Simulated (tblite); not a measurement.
**A workflow on [RuO4]− (SMILES [O]=[Ru-](=[O])(=[O])=[O])**

Aim: energy and gradient (GFN2-xTB), then energy and forces, then energy and gradient of [RuO4]−. The setting varied is the starting guess. Input form: an ASE script.

Program for the calculation: tblite 0.8.0.

6 further runs of the same task are left out: 6 set aside as unsound or not needed.

**1. The structure to begin with**

The species is [RuO4]− (5 atoms), meant as a doublet with charge -1. SMILES: `[O]=[Ru-](=[O])(=[O])=[O]`. Geometry: a GFN2-xTB relaxation, a rough one for these elements and not checked as a minimum.

Bond lengths: Ru1–O2 1.679 Å, Ru1–O3 1.680 Å, Ru1–O4 1.678 Å, Ru1–O5 1.680 Å. Angles: O2–Ru1–O3 102.3°, O2–Ru1–O4 124.9°, O2–Ru1–O5 102.4°, O3–Ru1–O4 102.4°, O3–Ru1–O5 124.8°, O4–Ru1–O5 102.3°.

**2. Energy and gradient at GFN2-xTB (GBSA ch2cl2) (run 1)**

Input file script.py:

```python
# GFN2-xTB energy and gradient with ASE
import json
import numpy as np
from ase import Atoms
from ase.units import Bohr
from tblite.ase import TBLite
from ase.units import kcal, mol as mol_
from ase.units import Debye

molecule = Atoms(["Ru", "O", "O", "O", "O"], positions=Bohr * np.array([
    [-0.000643, 0.001153, 0.001002],
    [0.233438, -0.396465, 3.139345],
    [3.030346, 0.381857, -0.861658],
    [-1.425836, 2.453620, -1.418372],
    [-1.837324, -2.440166, -0.860317],
]))
start = molecule.get_positions()

molecule.calc = TBLite(
    method="GFN2-xTB",
    charge=-1,
    multiplicity=2,
    guess="sad",
    solvation=("gbsa", "ch2cl2"),
)
print(f"Potential energy: {molecule.get_potential_energy() / (kcal / mol_):.6f} kcal/mol")
print(f"Dipole: {np.linalg.norm(molecule.get_dipole_moment()) / Debye:.4f} D")
print("Charges:", np.round(molecule.get_charges(), 4))
print("Forces (eV/angstrom):")
for a, F in zip(molecule, molecule.get_forces()):
    print(f"{a.symbol:<2} {F[0]:11.6f} {F[1]:11.6f} {F[2]:11.6f}")
json.dump(dict(energy=molecule.get_potential_energy(), forces=molecule.get_forces().tolist(), dipole=molecule.get_dipole_moment().tolist(), charges=molecule.get_charges().tolist(),
               symbols=molecule.get_chemical_symbols(), start=start.tolist(), final=molecule.positions.tolist()), open("results.json", "w"))
```

Run with:

```
$ python script.py
```

The log of the run:

```text
------------------------------------------------------------
  cycle        total energy    energy error   density error
------------------------------------------------------------
      1     -16.88520029952  -1.6924002E+01   7.8274389E-01
      2     -16.03654024547   8.4866005E-01   7.5655944E-01
      3     -19.55701429981  -3.5204741E+00   1.4130604E-01
      4     -19.59065064168  -3.3636342E-02   6.7632146E-02
      5     -19.59255702277  -1.9063811E-03   2.5581143E-02
      6     -19.59102383266   1.5331901E-03   2.1097898E-02
      7     -19.59230353637  -1.2797037E-03   1.0525368E-02
      8     -19.59233660630  -3.3069934E-05   8.6016850E-03
      9     -19.59269972221  -3.6311590E-04   1.0126281E-03
     10     -19.59270228618  -2.5639751E-06   6.2365260E-04
     11     -19.59270304881  -7.6263170E-07   4.5186028E-04
     12     -19.59270371653  -6.6772055E-07   2.0430346E-04
     13     -19.59270388241  -1.6587734E-07   1.7224504E-05
------------------------------------------------------------

 total:                                   0.006 sec
Potential energy: -12294.607305 kcal/mol
Dipole: 0.0138 D
Charges: [ 0.5423 -0.3854 -0.3858 -0.3853 -0.3858]
Forces (eV/angstrom):
Ru    0.003809   -0.011092   -0.006921
O     0.002303   -0.011700    0.088578
O     0.070497    0.006500   -0.025131
O    -0.038034    0.080269   -0.038057
O    -0.038575   -0.063978   -0.018470
```

It took 0.34 s on 1 thread of Intel Xeon at 2.70GHz, shared host.

**3. Energy and gradient at GFN2-xTB (GBSA ch2cl2) (run 2)**

Input file job.py:

```python
import json
import numpy as np
from ase import Atoms
from ase.units import Bohr
from tblite.ase import TBLite
from ase.units import kcal, mol as mol_
from ase.units import Debye

mol = Atoms(["Ru", "O", "O", "O", "O"], positions=Bohr * np.array([
    [-0.000643, 0.001153, 0.001002],
    [0.233438, -0.396465, 3.139345],
    [3.030346, 0.381857, -0.861658],
    [-1.425836, 2.453620, -1.418372],
    [-1.837324, -2.440166, -0.860317],
]))
start = mol.get_positions()

mol.calc = TBLite(
    method="GFN2-xTB",
    charge=-1,
    multiplicity=2,
    guess="eeq",
    solvation=("gbsa", "ch2cl2"),
)
print(f"Energy: {mol.get_potential_energy() / (kcal / mol_):.6f} kcal/mol")
print(f"Dipole: {np.linalg.norm(mol.get_dipole_moment()) / Debye:.4f} D")
print("Charges:", np.round(mol.get_charges(), 4))
print("Forces (eV/angstrom):")
for a, F in zip(mol, mol.get_forces()):
    print(f"{a.symbol:<2} {F[0]:11.6f} {F[1]:11.6f} {F[2]:11.6f}")
json.dump(dict(energy=mol.get_potential_energy(), forces=mol.get_forces().tolist(), dipole=mol.get_dipole_moment().tolist(), charges=mol.get_charges().tolist(),
               symbols=mol.get_chemical_symbols(), start=start.tolist(), final=mol.positions.tolist()), open("results.json", "w"))
```

Run with:

```
$ python job.py
```

The log of the run:

```text
------------------------------------------------------------
  cycle        total energy    energy error   density error
------------------------------------------------------------
      1     -18.78106747222  -1.8819869E+01   4.0394827E-01
      2     -17.95556474166   8.2550273E-01   5.7676261E-01
      3     -19.58416314499  -1.6285984E+00   1.2098143E-01
      4     -19.59226146241  -8.0983174E-03   6.2415917E-02
      5     -19.58945857775   2.8028847E-03   2.8964490E-02
      6     -19.59257896267  -3.1203849E-03   9.9654078E-03
      7     -19.59268223873  -1.0327606E-04   5.5883328E-03
      8     -19.59269513798  -1.2899255E-05   1.8619455E-03
      9     -19.59270200387  -6.8658883E-06   7.0761168E-04
     10     -19.59270263637  -6.3249690E-07   5.8500177E-04
     11     -19.59270384980  -1.2134334E-06   1.1464917E-04
     12     -19.59270388352  -3.3726451E-08   5.2571364E-06
------------------------------------------------------------

 total:                                   0.005 sec
Energy: -12294.607306 kcal/mol
Dipole: 0.0138 D
Charges: [ 0.5424 -0.3854 -0.3858 -0.3854 -0.3858]
Forces (eV/angstrom):
Ru    0.003813   -0.011097   -0.006926
O     0.002289   -0.011676    0.088435
O     0.070347    0.006476   -0.025091
O    -0.037969    0.080158   -0.037987
O    -0.038481   -0.063861   -0.018431
```

Run time: 0.45 s. Hardware: 1 thread of Intel Xeon at 2.70GHz, shared host.

**4. Energy and gradient at GFN2-xTB (GBSA ch2cl2) (run 3)**

Input file xtb_job.py:

```python
# GFN2-xTB energy and gradient with ASE
import json
import numpy as np
from ase import Atoms
from ase.units import Bohr
from tblite.ase import TBLite
from ase.units import Hartree
from ase.units import Debye

mol = Atoms(["Ru", "O", "O", "O", "O"], positions=Bohr * np.array([
    [-0.000643, 0.001153, 0.001002],
    [0.233438, -0.396465, 3.139345],
    [3.030346, 0.381857, -0.861658],
    [-1.425836, 2.453620, -1.418372],
    [-1.837324, -2.440166, -0.860317],
]))
start = mol.get_positions()

mol.calc = TBLite(
    method="GFN2-xTB",
    charge=-1,
    multiplicity=2,
    guess="eeqbc",
    solvation=("gbsa", "ch2cl2"),
)
print(f"Potential energy: {mol.get_potential_energy() / Hartree:.6f} Eh")
print(f"Dipole: {np.linalg.norm(mol.get_dipole_moment()) / Debye:.4f} D")
print("Charges:", np.round(mol.get_charges(), 4))
print("Forces (eV/angstrom):")
for a, F in zip(mol, mol.get_forces()):
    print(f"{a.symbol:<2} {F[0]:11.6f} {F[1]:11.6f} {F[2]:11.6f}")
json.dump(dict(energy=mol.get_potential_energy(), forces=mol.get_forces().tolist(), dipole=mol.get_dipole_moment().tolist(), charges=mol.get_charges().tolist(),
               symbols=mol.get_chemical_symbols(), start=start.tolist(), final=mol.positions.tolist()), open("results.json", "w"))
```

Run with:

```
$ python xtb_job.py
```

The log of the run:

```text
------------------------------------------------------------
  cycle        total energy    energy error   density error
------------------------------------------------------------
      1     -19.18585974919  -1.9224661E+01   3.6160377E-01
      2     -18.47214301119   7.1371674E-01   4.3211130E-01
      3     -19.56035762264  -1.0882146E+00   1.2447784E-01
      4     -19.59222405596  -3.1866433E-02   4.1939895E-02
      5     -19.59202003453   2.0402143E-04   1.5622278E-02
      6     -19.59256371472  -5.4368019E-04   9.0759651E-03
      7     -19.59268730274  -1.2358802E-04   3.3529322E-03
      8     -19.59270386298  -1.6560234E-05   3.5596631E-04
      9     -19.59270383528   2.7694046E-08   2.1030911E-04
     10     -19.59270386092  -2.5639778E-08   1.1741912E-04
     11     -19.59270388357  -2.2650369E-08   6.7442330E-06
------------------------------------------------------------

 total:                                   0.006 sec
Potential energy: -19.592704 Eh
Dipole: 0.0139 D
Charges: [ 0.5424 -0.3854 -0.3858 -0.3853 -0.3858]
Forces (eV/angstrom):
Ru    0.003795   -0.011068   -0.006900
O     0.002289   -0.011677    0.088440
O     0.070402    0.006485   -0.025106
O    -0.037972    0.080164   -0.037990
O    -0.038515   -0.063903   -0.018445
```

It took 0.36 s on 1 thread of Intel Xeon at 2.70GHz, shared host.

**5. Summary of results**

| quantity | value |
| --- | --- |
| run 1, GFN2-xTB: total energy | -19.59270 Eh |
| run 1, GFN2-xTB: largest force on an atom | 0.097 eV/Å |
| run 2, GFN2-xTB: largest force on an atom | 0.096 eV/Å |

Mulliken charges (run 2, GFN2-xTB) run from -0.39 on O3 to +0.54 on Ru1.
